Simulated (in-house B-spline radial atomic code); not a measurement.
# Hf⁺ in a hard spherical wall, part 2 of 2

Aim: energy and levels of Hf⁺ squeezed by an impenetrable sphere of shrinking radius. More than one configuration is followed.

Calculated with an in-house B-spline radial atomic code; scalar-relativistic (X2C) Hartree-Fock, spin-polarised. Aim: energy and levels of Hf⁺ squeezed by an impenetrable sphere of shrinking radius. More than one configuration is followed. The steps go on from the part before.

## 7. Wall at 2.98 bohr, configuration [Kr] 4d9 4f14 5s2 5p6 5d1 6s2 6f1

Settings of the run:

```ini
Z = 72
electrons = 71.0
configuration = [Kr] 4d9 4f14 5s2 5p6 5d1 6s2 6f1
hamiltonian = x2c
method = hf
spin_polarised = True
nucleus = fermi
rms_radius = 5.347
mass_number = 180
atomic_mass = 179.946559537
speed_of_light = 137.035999084
wall_radius = 2.98
```

Result record:

```text
status: converged
iterations: 11
energy [hartree]: {"total": -15058.4696489, "kinetic": 16875.9447719, "nuclear": -37549.5782625, "coulomb": 5920.69304384, "exact_exchange": -305.529202153}
orbitals [hartree, bohr; first row names the columns]:
  - ["name", "occ", "eps", "<r>"]
  - ["1s up", 1.0, -2414.1619, 0.018197]
  - ["1s down", 1.0, -2414.1607, 0.018197]
  - ["2s up", 1.0, -418.16651, 0.07953]
  - ["2s down", 1.0, -418.11052, 0.079526]
  - ["2p up", 3.0, -368.0847, 0.071206]
  - ["2p down", 3.0, -368.02711, 0.0712]
  - ["3s up", 1.0, -97.646236, 0.20761]
  - ["3s down", 1.0, -97.607692, 0.20755]
  - ["3p up", 3.0, -82.343705, 0.20743]
  - ["3p down", 3.0, -82.299002, 0.20735]
  - ["3d up", 5.0, -63.694425, 0.1889]
  - ["3d down", 5.0, -63.615195, 0.1891]
  - ["4s up", 1.0, -21.000814, 0.46765]
  - ["4s down", 1.0, -20.797508, 0.46785]
  - ["4p up", 3.0, -15.848567, 0.49557]
  - ["4p down", 3.0, -15.610487, 0.49617]
  - ["4d up", 5.0, -8.9807678, 0.5335]
  - ["4d down", 4.0, -8.8485172, 0.53446]
  - ["4f up", 7.0, -1.3374272, 0.64028]
  - ["4f down", 7.0, -1.1865754, 0.64639]
  - ["5s up", 1.0, -3.0536648, 1.1322]
  - ["5s down", 1.0, -2.9630176, 1.1309]
  - ["5p up", 3.0, -1.6681024, 1.301]
  - ["5p down", 3.0, -1.5598217, 1.3026]
  - ["5d up", 1.0, -0.12829408, 1.5791]
  - ["6s up", 1.0, 0.54859281, 1.8681]
  - ["6s down", 1.0, 0.59190156, 1.871]
  - ["6f up", 1.0, 4.1890472, 1.6814]
sum_r [bohr^k]: {"-1": 538.5025, "1": 38.9684, "2": 41.26427}
energy_minus_base [hartree]: 14.8453323
```

It took 0.26 s on 1 thread, shared host.

## 8. Wall at 1.55 bohr, configuration [Kr] 4d9 4f14 5s2 5p6 5d1 6s2 6f1

The settings differ from step 7 so:

```diff
@@ -11,2 +11,2 @@
 speed_of_light = 137.035999084
-wall_radius = 2.98
+wall_radius = 1.55
```

Result record:

```text
status: converged
iterations: 10
energy [hartree]: {"total": -14999.0549547, "kinetic": 17052.1386209, "nuclear": -37915.7037497, "coulomb": 6175.98056176, "exact_exchange": -311.470387665}
orbitals [hartree, bohr; first row names the columns]:
  - ["name", "occ", "eps", "<r>"]
  - ["1s up", 1.0, -2409.3179, 0.018198]
  - ["1s down", 1.0, -2409.3165, 0.018198]
  - ["2s up", 1.0, -413.64722, 0.079544]
  - ["2s down", 1.0, -413.57661, 0.079538]
  - ["2p up", 3.0, -363.51666, 0.071226]
  - ["2p down", 3.0, -363.44443, 0.071218]
  - ["3s up", 1.0, -93.480667, 0.20778]
  - ["3s down", 1.0, -93.40675, 0.2077]
  - ["3p up", 3.0, -78.153362, 0.20772]
  - ["3p down", 3.0, -78.069893, 0.20761]
  - ["3d up", 5.0, -59.446298, 0.18929]
  - ["3d down", 5.0, -59.318918, 0.18947]
  - ["4s up", 1.0, -17.390142, 0.47126]
  - ["4s down", 1.0, -17.166674, 0.47141]
  - ["4p up", 3.0, -12.266592, 0.50261]
  - ["4p down", 3.0, -12.007345, 0.50309]
  - ["4d up", 5.0, -5.4545422, 0.54798]
  - ["4d down", 4.0, -5.2910036, 0.54848]
  - ["4f up", 7.0, 2.1426595, 0.62491]
  - ["4f down", 7.0, 2.3191392, 0.62746]
  - ["5s up", 1.0, 0.27857216, 0.92524]
  - ["5s down", 1.0, 0.42493779, 0.92567]
  - ["5p up", 3.0, 2.3116125, 0.95042]
  - ["5p down", 3.0, 2.4779719, 0.9509]
  - ["5d up", 1.0, 5.1046218, 0.95378]
  - ["6s up", 1.0, 12.739599, 0.94095]
  - ["6s down", 1.0, 12.838986, 0.94087]
  - ["6f up", 1.0, 20.407306, 0.85341]
sum_r [bohr^k]: {"-1": 543.6291, "1": 33.0821, "2": 24.42284}
energy_minus_base [hartree]: 74.2600264
```

Wall time 0.18 s (1 thread, shared host).

## 9. Wall at 6.12 bohr, configuration [Xe] 4f14 5d1 6s1 6d1

Settings of the run:

```ini
Z = 72
electrons = 71.0
configuration = [Xe] 4f14 5d1 6s1 6d1
hamiltonian = x2c
method = hf
spin_polarised = True
nucleus = fermi
rms_radius = 5.347
mass_number = 180
atomic_mass = 179.946559537
speed_of_light = 137.035999084
wall_radius = 6.12
```

Result record:

```text
status: converged
iterations: 11
energy [hartree]: {"total": -15072.7539097, "kinetic": 16869.5157627, "nuclear": -37544.7444942, "coulomb": 5909.89089865, "exact_exchange": -307.416076901}
orbitals [hartree, bohr; first row names the columns]:
  - ["name", "occ", "eps", "<r>"]
  - ["1s up", 1.0, -2414.1845, 0.018197]
  - ["1s down", 1.0, -2414.183, 0.018197]
  - ["2s up", 1.0, -418.16396, 0.079534]
  - ["2s down", 1.0, -418.15866, 0.079534]
  - ["2p up", 3.0, -368.08186, 0.07121]
  - ["2p down", 3.0, -368.07775, 0.071209]
  - ["3s up", 1.0, -97.739244, 0.20763]
  - ["3s down", 1.0, -97.737198, 0.20764]
  - ["3p up", 3.0, -82.436198, 0.20745]
  - ["3p down", 3.0, -82.435749, 0.20744]
  - ["3d up", 5.0, -63.766293, 0.18893]
  - ["3d down", 5.0, -63.764062, 0.18894]
  - ["4s up", 1.0, -21.097166, 0.46877]
  - ["4s down", 1.0, -21.090263, 0.46886]
  - ["4p up", 3.0, -15.963228, 0.497]
  - ["4p down", 3.0, -15.959165, 0.49698]
  - ["4d up", 5.0, -9.1089735, 0.53656]
  - ["4d down", 5.0, -9.1030072, 0.53653]
  - ["5s up", 1.0, -3.3312018, 1.153]
  - ["5s down", 1.0, -3.2751281, 1.1506]
  - ["5p up", 3.0, -1.9914736, 1.349]
  - ["5p down", 3.0, -1.9199873, 1.3345]
  - ["4f up", 7.0, -1.5001686, 0.66238]
  - ["4f down", 7.0, -1.4950165, 0.65785]
  - ["5d up", 1.0, -0.49015973, 2.7508]
  - ["6s up", 1.0, -0.53171125, 3.0092]
  - ["6d up", 1.0, -0.022639893, 3.0544]
sum_r [bohr^k]: {"-1": 538.4271, "1": 41.86723, "2": 59.77384}
energy_minus_base [hartree]: 0.561071403
```

Run time: 0.23 s. Hardware: 1 thread, shared host.

## 10. Wall at 2.98 bohr, configuration [Xe] 4f14 5d1 6s1 6d1

The settings differ from step 9 so:

```diff
@@ -11,2 +11,2 @@
 speed_of_light = 137.035999084
-wall_radius = 6.12
+wall_radius = 2.98
```

Result record:

```text
status: converged
iterations: 11
energy [hartree]: {"total": -15069.0103591, "kinetic": 16880.4487072, "nuclear": -37593.2328625, "coulomb": 5951.6519185, "exact_exchange": -307.878122309}
orbitals [hartree, bohr; first row names the columns]:
  - ["name", "occ", "eps", "<r>"]
  - ["1s up", 1.0, -2413.5256, 0.018197]
  - ["1s down", 1.0, -2413.5172, 0.018197]
  - ["2s up", 1.0, -417.52499, 0.079535]
  - ["2s down", 1.0, -417.50593, 0.079536]
  - ["2p up", 3.0, -367.43785, 0.071212]
  - ["2p down", 3.0, -367.42323, 0.071211]
  - ["3s up", 1.0, -97.128808, 0.20764]
  - ["3s down", 1.0, -97.115861, 0.20765]
  - ["3p up", 3.0, -81.820797, 0.20747]
  - ["3p down", 3.0, -81.813809, 0.20746]
  - ["3d up", 5.0, -63.148393, 0.18894]
  - ["3d down", 5.0, -63.137569, 0.18896]
  - ["4s up", 1.0, -20.508727, 0.46857]
  - ["4s down", 1.0, -20.476423, 0.46892]
  - ["4p up", 3.0, -15.366807, 0.49713]
  - ["4p down", 3.0, -15.345834, 0.49707]
  - ["4d up", 5.0, -8.5145023, 0.53709]
  - ["4d down", 5.0, -8.4898746, 0.5369]
  - ["5s up", 1.0, -2.8591453, 1.1522]
  - ["5s down", 1.0, -2.7255686, 1.1598]
  - ["5p up", 3.0, -1.5194614, 1.3286]
  - ["5p down", 3.0, -1.391326, 1.3222]
  - ["4f up", 7.0, -0.91073576, 0.67019]
  - ["4f down", 7.0, -0.89115382, 0.66356]
  - ["5d up", 1.0, -0.035435633, 1.6322]
  - ["6s up", 1.0, 0.59595958, 1.8727]
  - ["6d up", 1.0, 2.5134932, 1.7506]
sum_r [bohr^k]: {"-1": 539.1031, "1": 38.3185, "2": 39.37497}
energy_minus_base [hartree]: 4.30462207
```

Run time: 0.22 s. Hardware: 1 thread, shared host.

## 11. Wall at 1.55 bohr, configuration [Xe] 4f14 5d1 6s1 6d1

The settings differ from step 10 so:

```diff
@@ -11,2 +11,2 @@
 speed_of_light = 137.035999084
-wall_radius = 2.98
+wall_radius = 1.55
```

Result record:

```text
status: converged
iterations: 10
energy [hartree]: {"total": -15019.5842589, "kinetic": 17035.9120971, "nuclear": -37935.9671334, "coulomb": 6194.3417959, "exact_exchange": -313.871018554}
orbitals [hartree, bohr; first row names the columns]:
  - ["name", "occ", "eps", "<r>"]
  - ["1s up", 1.0, -2408.9439, 0.018197]
  - ["1s down", 1.0, -2408.8964, 0.018198]
  - ["2s up", 1.0, -413.2477, 0.079551]
  - ["2s down", 1.0, -413.14972, 0.079554]
  - ["2p up", 3.0, -363.11252, 0.071234]
  - ["2p down", 3.0, -363.03811, 0.07123]
  - ["3s up", 1.0, -93.189085, 0.2078]
  - ["3s down", 1.0, -93.109525, 0.20785]
  - ["3p up", 3.0, -77.854863, 0.20775]
  - ["3p down", 3.0, -77.803721, 0.2077]
  - ["3d up", 5.0, -59.130016, 0.1893]
  - ["3d down", 5.0, -59.063558, 0.18934]
  - ["4s up", 1.0, -17.118405, 0.47194]
  - ["4s down", 1.0, -16.983189, 0.47321]
  - ["4p up", 3.0, -12.004259, 0.50384]
  - ["4p down", 3.0, -11.911135, 0.5041]
  - ["4d up", 5.0, -5.2124008, 0.55067]
  - ["4d down", 5.0, -5.1125709, 0.55078]
  - ["5s up", 1.0, 0.36316149, 0.92723]
  - ["5s down", 1.0, 0.5845032, 0.93177]
  - ["5p up", 3.0, 2.3902498, 0.95183]
  - ["5p down", 3.0, 2.5822931, 0.95189]
  - ["4f up", 7.0, 2.367557, 0.63344]
  - ["4f down", 7.0, 2.4342855, 0.63168]
  - ["5d up", 1.0, 5.2579812, 0.90771]
  - ["6s up", 1.0, 12.808515, 0.94068]
  - ["6d up", 1.0, 17.746337, 0.9433]
sum_r [bohr^k]: {"-1": 543.8873, "1": 32.87197, "2": 24.02253}
energy_minus_base [hartree]: 53.7307223
```

Run time: 0.19 s. Hardware: 1 thread, shared host.

## 12. Results

What follows sums up all 2 parts.

| configuration | radius (bohr) | energy above the free system (eV) | highest level (eV) |
| --- | --- | --- | --- |
| [Xe] 4f14 5d1 6s2 | 6.12 | 0.939 | -12.526 (6s down) |
| [Xe] 4f14 5d1 6s2 | 2.98 | 66.283 | 17.765 (6s down) |
| [Xe] 4f14 5d1 6s2 | 1.55 | 1328.07 | 351.28 (6s down) |
| [Kr] 4d9 4f14 5s2 5p6 5d1 6s2 6f1 | 6.12 | 254.86 | 17.559 (6f up) |
| [Kr] 4d9 4f14 5s2 5p6 5d1 6s2 6f1 | 2.98 | 403.96 | 113.99 (6f up) |
| [Kr] 4d9 4f14 5s2 5p6 5d1 6s2 6f1 | 1.55 | 2020.72 | 555.31 (6f up) |
| [Xe] 4f14 5d1 6s1 6d1 | 6.12 | 15.268 | -0.616 (6d up) |
| [Xe] 4f14 5d1 6s1 6d1 | 2.98 | 117.13 | 68.396 (6d up) |
| [Xe] 4f14 5d1 6s1 6d1 | 1.55 | 1462.09 | 482.90 (6d up) |

For [Xe] 4f14 5d1 6s2 the energy above the free reference is 0.939 eV at 6.12 bohr and 1328.07 eV at 1.55 bohr. Its highest level passes zero between 6.12 and 2.98 bohr; in smaller spheres the level is positive, pushed up by confinement, and the wall keeps the electron in. Of [Xe] 4f14 5d1 6s2 and [Kr] 4d9 4f14 5s2 5p6 5d1 6s2 6f1, the first stays lower at every radius that both share. At 1.55 bohr the lowest of all 3 is [Xe] 4f14 5d1 6s2. A hard wall is a crude model of an atom's surroundings.
